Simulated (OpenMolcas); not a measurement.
# Ag³⁺ with 6 ligands (fluoride): CASSCF and CASPT2 levels and susceptibility

Aim: the ligand-field states of Ag³⁺ in this surrounding, its lowest levels with spin-orbit coupling and its magnetic susceptibility.

Program: OpenMolcas 26.06. Level of theory: state-averaged CASSCF and CASPT2, spin-orbit coupling by RASSI with atomic mean-field integrals. These are calculated values, not measurements, unless marked.

### Step 1. The atom as given

| Quantity | Value |
| --- | --- |
| Species | Ag³⁺ (silver, Z = 47, 44 electrons) |
| Basis | ANO-RCC-VDZP [6s5p3d1f], 127 functions with the ligands |
| Scalar Hamiltonian | DKH2, point nucleus |
| Inactive shells | 1s 2s 2p 3s 3p 3d 4s 4p of the metal, and all ligand shells |
| Active space | 8 electrons in 5 orbitals (4d) |
| Some configurations of this space | 4d⁸ |
| Orbitals | optimised for each spin and parity, averaged over all roots |

Outer shells as boxes (Hund's rule):

4d8
```
4d [↑↓][↑↓][↑↓][↑ ][↑ ]
```

Ag³⁺ is taken with 6 ligands (fluoride) in tetragonal octahedron coordination (D4h) at 2 Å, the axial distance 1.900 Å. A charge of +0.5 e stands 2.6 Å behind each ligand. Ligand basis ANO-RCC-VDZP. The distances are assumed, not relaxed.

```xyz
7

Ag    0.0000    0.0000    0.0000
F     2.0000    0.0000    0.0000
F     0.0000    2.0000    0.0000
F    -2.0000    0.0000    0.0000
F     0.0000   -2.0000    0.0000
F     0.0000    0.0000    1.9000
F     0.0000    0.0000   -1.9000
```

Each step is its own input file, run in one work folder so that later steps find the files of earlier ones. Labels, J, g values, rates, χT and fits are worked out afterwards by a script from the matrices that RASSI stores. The input lists half of the charges; inversion (Group=XYZ) makes the rest.

### Step 2. Basis and integrals

a.inp reads:

```
&GATEWAY
Coord
7

Ag 0.0 0.0 0.0
F 2.000000 0.000000 0.000000
F 0.000000 2.000000 0.000000
F -2.000000 0.000000 0.000000
F 0.000000 -2.000000 0.000000
F 0.000000 0.000000 1.900000
F 0.000000 0.000000 -1.900000
Basis=Ag.ANO-RCC-VDZP,F.ANO-RCC-VDZP
Group=XYZ
NoMove
AngMom=0.0 0.0 0.0
AMFI
RICD
XField
3 Angstrom 0
4.600000 0.000000 0.000000 0.500000
0.000000 4.600000 0.000000 0.500000
0.000000 0.000000 4.500000 0.500000
&SEWARD
```

Run with:

```bash
$ OMP_NUM_THREADS=1 MOLCAS_MEM=2457 MOLCAS_PROJECT=a pymolcas a.inp > a.log
```

What it wrote:

```text
Basis set label: AG.ANO-RCC...6S5P3D1F.

      Electronic valence basis set:
      ------------------
      Associated Effective Charge  47.000000 au
      Associated Actual Charge     47.000000 au
      Nuclear Model: Point charge

      Shell  nPrim  nBasis  Cartesian Spherical Contaminant
         s      21       6        X
         p      18       5        X
         d      13       3                 X
         f       6       1                 X
                  Relativistic Douglas-Kroll-Hess integrals:
                    - DKH order of Hamiltonian: 2
                    - DKH order of Properties : 0
                  Atomic mean-field integrals
```

### Step 3. CASSCF: triplets of even parity, 10 roots

a.inp reads:

```
&RASSCF
FileOrb=start.orb
Symmetry=1
Spin=3
nActEl=8 0 0
Inactive=24 24
Ras2=5 0
CIRoot=10 10 1
SDav=10
CIMx=300
Iter=150 100
PrWF=0.3
OrbListing=Nothing
MaxOrb=0
LevShft=1.0
>>> COPY $Project.JobIph JOB001
```

Run with:

```bash
$ OMP_NUM_THREADS=1 MOLCAS_MEM=2457 MOLCAS_PROJECT=a pymolcas a.inp > a.log
```

start.orb holds start orbitals that the driver prepared beforehand, or those of the step before.

What it wrote, shortened:

```text
[...]
      Number of active orbitals                  5
[...]
      Spin quantum number                      1.0
[...]
      Active orbitals                            5   0
[...]
      Number of CSFs                            10
      Number of root(s) required                10
[...]
      Convergence after 19 iterations
[...]
      Natural orbitals and occupation numbers for root  1
      sym 1:   2.000000   2.000000   1.000000   2.000000   1.000000
      Natural orbitals and occupation numbers for root  2
      sym 1:   1.000000   2.000000   1.000000   2.000000   2.000000
      Natural orbitals and occupation numbers for root  3
      sym 1:   1.995963   2.000000   1.004037   1.004037   1.995963
::    RASSCF root number  1 Total energy:  -5909.92452385
::    RASSCF root number  2 Total energy:  -5909.84126840
::    RASSCF root number  3 Total energy:  -5909.83162710
[...]
::    RASSCF root number  7 Total energy:  -5909.78117885
::    RASSCF root number  8 Total energy:  -5909.72196898
::    RASSCF root number  9 Total energy:  -5909.72012735
::    RASSCF root number 10 Total energy:  -5909.72012735
```

### Step 4. Reference wave functions, singlets of even parity, 15 roots

a.inp reads:

```
&RASSCF
FileOrb=start.orb
Symmetry=1
Spin=1
nActEl=8 0 0
Inactive=24 24
Ras2=5 0
CIRoot=15 15 1
SDav=15
CIMx=300
Iter=150 100
PrWF=0.3
OrbListing=Nothing
MaxOrb=0
LevShft=1.0
>>> COPY $Project.JobIph JOB002
```

What it wrote, shortened:

```text
[...]
      Number of active orbitals                  5
[...]
      Spin quantum number                      0.0
[...]
      Active orbitals                            5   0
[...]
      Number of CSFs                            15
      Number of root(s) required                15
[...]
      Convergence after 13 iterations
[...]
      Natural orbitals and occupation numbers for root  1
      sym 1:   1.988251   0.299536   1.713378   1.999418   1.999418
      Natural orbitals and occupation numbers for root  2
      sym 1:   2.000000   1.003187   1.003187   1.996813   1.996813
      Natural orbitals and occupation numbers for root  3
      sym 1:   1.984935   0.346547   1.739123   1.964697   1.964697
::    RASSCF root number  1 Total energy:  -5909.87823427
::    RASSCF root number  2 Total energy:  -5909.86697877
::    RASSCF root number  3 Total energy:  -5909.81026193
[...]
::    RASSCF root number 12 Total energy:  -5909.67229917
::    RASSCF root number 13 Total energy:  -5909.67229917
::    RASSCF root number 14 Total energy:  -5909.66857537
::    RASSCF root number 15 Total energy:  -5909.58611683
```

### Step 5. RASSI: spin-orbit coupling between the states

a.inp reads:

```
&RASSI
NrOfJobIphs=2 10 15
1 2 3 4 5 6 7 8 9 10
1 2 3 4 5 6 7 8 9 10 11 12 13 14 15
IphNames
JOB001
JOB002
EJob
SpinOrbit
DIPRint=1.0
SOCoupling=1000.0
Subsets=2
Property=9
'ANGMOM' 1 'ANGMOM' 2 'ANGMOM' 3 'MLTPL  1' 1 'MLTPL  1' 2 'MLTPL  1' 3
'AMFI' 1 'AMFI' 2 'AMFI' 3
SOProperty=3
'ANGMOM' 1 'ANGMOM' 2 'ANGMOM' 3
```

What it wrote, shortened:

```text
SPIN-FREE ENERGIES:
  (Shifted by EMIN (a.u.) =      -5909.9245238528)
 SF State       Relative EMIN(au)   Rel lowest level(eV)    D:o, cm**(-1)
     1             0.0000000000        0.0000000000              0.0000
    11             0.0462895840        1.2596037490          10159.3894
    12             0.0575450854        1.5658815463          12629.6864
     2             0.0832554497        2.2654961984          18272.4591
     4             0.0928967497        2.5278493371          20388.4799
     3             0.0928967497        2.5278493371          20388.4799
    13             0.1142619196        3.1092252266          25077.5927
     5             0.1254889072        3.4147271229          27541.6316
     6             0.1254889072        3.4147271229          27541.6316
    14             0.1375431710        3.7427403524          30187.2368
[...]
Eigenvalues of complex Hamiltonian:
   -----------------------------------
  (Shifted by EMIN (a.u.) =      -5909.9245238528)
 SO State       Relative EMIN(au)   Rel lowest level(eV)    D:o, cm**(-1)
     1            -0.0017043591        0.0000000000              0.0000
     2            -0.0017043591        0.0000000000              0.0000
     3            -0.0016524329        0.0014129842             11.3965
     4             0.0434012593        1.2273864036           9899.5390
     5             0.0539564180        1.5146069046          12216.1285
     6             0.0807393833        2.2434085165          18094.3100
     7             0.0811153365        2.2536387260          18176.8222
     8             0.0811153365        2.2536387262          18176.8222
     9             0.0910361066        2.5235966311          20354.1795
    10             0.0926450859        2.5673791880          20707.3096
    11             0.0926962453        2.5687713082          20718.5379
[...]
```

Time for these steps: 20 s (1 thread of Arm Neoverse V1, shared host).

States without spin-orbit coupling:

| state | degeneracy | E (cm-1) |
| --- | --- | --- |
| 3B1 | 1 | 0 |
| 1A1 | 1 | 10159 |
| 1B1 | 1 | 12630 |
| 3B2 | 1 | 18272 |
| 3E | 2 | 20388 |
| singlet | 1 | 25078 |
| 3E | 2 | 27542 |
| singlet | 1 | 30187 |
| 1E | 2 | 31105 |
| 3A2 | 1 | 31461 |
| singlet | 2 | 35848 |
| singlet | 1 | 39799 |
| 3A2 | 1 | 44456 |
| 3E | 2 | 44860 |
| singlet | 1 | 54152 |
| singlet | 1 | 54290 |
| singlet | 2 | 55357 |
| singlet | 1 | 56174 |
| 1A1 | 1 | 74272 |

With spin-orbit coupling:

```
E (cm-1)  Degeneracy  Label  2S+1               g
     0.0           2      E     3  0.00 0.00 4.50
    11.4           1     B2     3                
    9900           1     A1     1                
   12216           1     B1     1                
   18094           1     B1     3                
   18177           2      E     3  0.00 0.00 2.90
   20354           1     B2     3                
   20707           1     A2     3                
   20719           1     A1     3                
   20873           2      E     3  0.00 0.00 0.08
   21004           1     B1     3                
   24234           1            1                
   27044           1     A2     3                
   27739           1     A1     3                
   27845           2      E     3  0.00 0.00 1.32
   28807           1     B2     3                
   29168           1     B1     3                
   30429           1            1                
   31349           2      E     1  0.00 0.00 1.84
   31859           2      E     3  0.00 0.00 3.01
   32384           1     A1     3                
   36172           2            1  0.00 0.00 0.52
   40187           1            1                
   44526           1     A1     3
```

Principal g values are given for doublets only; a zero marks a field direction without first-order Zeeman splitting.

Powder χT (cm³ K/mol): 0.78 at 2 K, 0.97 at 5 K, 1.12 at 10 K, 1.20 at 20 K, 1.23 at 50 K, 1.24 at 100 K, 1.24 at 150 K, 1.24 at 200 K, 1.25 at 250 K, 1.25 at 300 K.

The orbitals of the open shell are 74 to 91 % metal; the Mulliken charge of the metal is +1.95 e.

### Step 6. CASPT2: IPEA 0.25, imaginary shift 0.1 (closed shells correlated: 4s 4p of the metal, with ligand shells; the Frozen line counts the rest)

a.inp reads:

```
>>> COPY JOB001 $Project.JobIph
&CASPT2
Multistate=10 1 2 3 4 5 6 7 8 9 10
NoMult
Frozen=11 9
IPEA=0.25
Imaginary=0.1
MaxIter=60
WThr=0.0 0.3 0.05
PrWF=0.5
NoMix
>>> COPY JOB002 $Project.JobIph
&CASPT2
Multistate=15 1 2 3 4 5 6 7 8 9 10 11 12 13 14 15
NoMult
Frozen=11 9
IPEA=0.25
Imaginary=0.1
MaxIter=60
WThr=0.0 0.3 0.05
PrWF=0.5
NoMix
```

Run with:

```bash
$ OMP_NUM_THREADS=1 MOLCAS_MEM=2457 MOLCAS_PROJECT=a pymolcas a.inp > a.log
```

What it wrote:

```text
Orbital specifications:
      -----------------------

      Symmetry species                           1   2
                                                ag  au
      Frozen orbitals                           11   9
      Inactive orbitals                         13  15
      Active orbitals                            5   0
      Secondary orbitals                        34  40
      Deleted orbitals                           0   0
      Number of basis functions                 63  64
Type of calculation                        SS-CASPT2
      Fock operator                              state-specific
      IPEA shift                                 0.25
      Real shift                                 0.00
      Imaginary shift                            0.10
      The input orbitals will be transformed to quasi-canonical
Reference energy:       -5909.9245238528
      E2 (Non-variational):      -1.7068129241
      Shift correction:          -0.0012949207
      E2 (Variational):          -1.7081078448
      Total energy:           -5911.6326316976
      Residual norm:              0.0000002837
      Reference weight:           0.70307
      Contributions to the CASPT2 correlation energy
      Active & Virtual Only:         -0.1181038144
      One Inactive Excited:          -0.2804309315
      Two Inactive Excited:          -1.3082781783
Reference energy:       -5909.8412684031
      E2 (Non-variational):      -1.6860979553
      Shift correction:          -0.0013001008
      E2 (Variational):          -1.6873980561
      Total energy:           -5911.5286664592
      Residual norm:              0.0000001088
      Reference weight:           0.70613
      Contributions to the CASPT2 correlation energy
      Active & Virtual Only:         -0.1132233903
      One Inactive Excited:          -0.2827812115
      Two Inactive Excited:          -1.2900933534
::    CASPT2 Root  1     Total energy:  -5911.63263170
::    CASPT2 Root  2     Total energy:  -5911.52866646
::    CASPT2 Root  3     Total energy:  -5911.52434599
::    CASPT2 Root  4     Total energy:  -5911.52435070
::    CASPT2 Root  5     Total energy:  -5911.49796790
::    CASPT2 Root  6     Total energy:  -5911.49796860
::    CASPT2 Root  7     Total energy:  -5911.47572990
::    CASPT2 Root  8     Total energy:  -5911.40368030
::    CASPT2 Root  9     Total energy:  -5911.39631165
::    CASPT2 Root 10     Total energy:  -5911.39631165
Orbital specifications:
      -----------------------

      Symmetry species                           1   2
                                                ag  au
      Frozen orbitals                           11   9
      Inactive orbitals                         13  15
      Active orbitals                            5   0
      Secondary orbitals                        34  40
      Deleted orbitals                           0   0
      Number of basis functions                 63  64
Type of calculation                        SS-CASPT2
      Fock operator                              state-specific
      IPEA shift                                 0.25
      Real shift                                 0.00
      Imaginary shift                            0.10
      The input orbitals will be transformed to quasi-canonical
Reference energy:       -5909.8782342688
      E2 (Non-variational):      -1.7274773314
      Shift correction:          -0.0013801354
      E2 (Variational):          -1.7288574668
      Total energy:           -5911.6070917356
      Residual norm:              0.0000006256
      Reference weight:           0.69764
      Contributions to the CASPT2 correlation energy
      Active & Virtual Only:         -0.1133704396
      One Inactive Excited:          -0.3054901448
      Two Inactive Excited:          -1.3086167470
Reference energy:       -5909.8669787673
      E2 (Non-variational):      -1.7354655156
      Shift correction:          -0.0015519316
      E2 (Variational):          -1.7370174473
      Total energy:           -5911.6039962146
      Residual norm:              0.0000003685
      Reference weight:           0.69185
      Contributions to the CASPT2 correlation energy
      Active & Virtual Only:         -0.1135062505
      One Inactive Excited:          -0.3100682380
      Two Inactive Excited:          -1.3118910270
::    CASPT2 Root  1     Total energy:  -5911.60709174
::    CASPT2 Root  2     Total energy:  -5911.60399621
::    CASPT2 Root  3     Total energy:  -5911.54783367
::    CASPT2 Root  4     Total energy:  -5911.49862633
::    CASPT2 Root  5     Total energy:  -5911.49993641
::    CASPT2 Root  6     Total energy:  -5911.49993644
::    CASPT2 Root  7     Total energy:  -5911.47917485
::    CASPT2 Root  8     Total energy:  -5911.47917485
::    CASPT2 Root  9     Total energy:  -5911.45925774
::    CASPT2 Root 10     Total energy:  -5911.37775190
::    CASPT2 Root 11     Total energy:  -5911.37966088
::    CASPT2 Root 12     Total energy:  -5911.36859837
::    CASPT2 Root 13     Total energy:  -5911.36859836
::    CASPT2 Root 14     Total energy:  -5911.37314615
::    CASPT2 Root 15     Total energy:  -5911.32389974
```

This run: 57 s of run time, 1 thread of Arm Neoverse V1, shared host.

SS-CASPT2: lowest energy less the reference's lowest, -1.7081 hartree; reference weights 0.667 to 0.706.

Spin-free states, with their symmetry labels:

| state | degeneracy | E (cm-1) |
| --- | --- | --- |
| 3B1 | 1 | 0 |
| 1A1 | 1 | 5605 |
| 1B1 | 1 | 6285 |
| singlet | 1 | 18611 |
| 3B2 | 1 | 22818 |
| 3E | 2 | 23765 |
| 1E | 2 | 29123 |
| singlet | 1 | 29411 |
| 3E | 2 | 29555 |
| singlet | 2 | 33680 |
| 3A2 | 1 | 34436 |
| singlet | 1 | 38051 |
| 3A2 | 1 | 50249 |
| 3E | 2 | 51866 |
| singlet | 1 | 55521 |
| singlet | 1 | 55940 |
| singlet | 1 | 56950 |
| singlet | 2 | 57949 |
| 1A1 | 1 | 67759 |

With spin-orbit coupling:

```json
{"E (cm-1)": "0", "Degeneracy": "2", "Label": "E", "2S+1": "3", "g": "0.00 0.00 4.40"}
{"E (cm-1)": "3", "Degeneracy": "1", "Label": "B2", "2S+1": "3", "g": ""}
{"E (cm-1)": "5540", "Degeneracy": "1", "Label": "A1", "2S+1": "1", "g": ""}
{"E (cm-1)": "6210", "Degeneracy": "1", "Label": "B1", "2S+1": "1", "g": ""}
{"E (cm-1)": "18480", "Degeneracy": "1", "Label": "", "2S+1": "1", "g": ""}
{"E (cm-1)": "21990", "Degeneracy": "1", "Label": "B1", "2S+1": "3", "g": ""}
{"E (cm-1)": "22340", "Degeneracy": "2", "Label": "E", "2S+1": "3", "g": "0.00 0.00 2.25"}
{"E (cm-1)": "23540", "Degeneracy": "1", "Label": "B2", "2S+1": "3", "g": ""}
{"E (cm-1)": "23880", "Degeneracy": "1", "Label": "A1", "2S+1": "3", "g": ""}
{"E (cm-1)": "23970", "Degeneracy": "1", "Label": "A2", "2S+1": "3", "g": ""}
{"E (cm-1)": "24330", "Degeneracy": "2", "Label": "E", "2S+1": "3", "g": "0.00 0.00 0.75"}
{"E (cm-1)": "24650", "Degeneracy": "1", "Label": "B1", "2S+1": "3", "g": ""}
{"E (cm-1)": "29060", "Degeneracy": "1", "Label": "A2", "2S+1": "3", "g": ""}
{"E (cm-1)": "29100", "Degeneracy": "2", "Label": "E", "2S+1": "1", "g": "0.00 0.00 0.48"}
{"E (cm-1)": "29260", "Degeneracy": "1", "Label": "A1", "2S+1": "3", "g": ""}
{"E (cm-1)": "29770", "Degeneracy": "1", "Label": "", "2S+1": "1", "g": ""}
{"E (cm-1)": "30370", "Degeneracy": "2", "Label": "E", "2S+1": "3", "g": "0.00 0.00 0.66"}
{"E (cm-1)": "30890", "Degeneracy": "1", "Label": "B2", "2S+1": "3", "g": ""}
{"E (cm-1)": "31090", "Degeneracy": "1", "Label": "B1", "2S+1": "3", "g": ""}
{"E (cm-1)": "33650", "Degeneracy": "2", "Label": "", "2S+1": "1", "g": "0.00 0.00 0.16"}
{"E (cm-1)": "35010", "Degeneracy": "1", "Label": "A1", "2S+1": "3", "g": ""}
{"E (cm-1)": "35230", "Degeneracy": "2", "Label": "E", "2S+1": "3", "g": "0.00 0.00 2.89"}
{"E (cm-1)": "38530", "Degeneracy": "1", "Label": "", "2S+1": "1", "g": ""}
{"E (cm-1)": "50280", "Degeneracy": "1", "Label": "A1", "2S+1": "3", "g": ""}
```

Powder χT (cm³ K/mol): 1.01 at 2 K, 1.15 at 5 K, 1.18 at 10 K, 1.19 at 20 K, 1.20 at 50 K, 1.20 at 100 K, 1.20 at 150 K, 1.21 at 200 K, 1.21 at 250 K, 1.21 at 300 K.

(Part 1 of 2 ends here.)
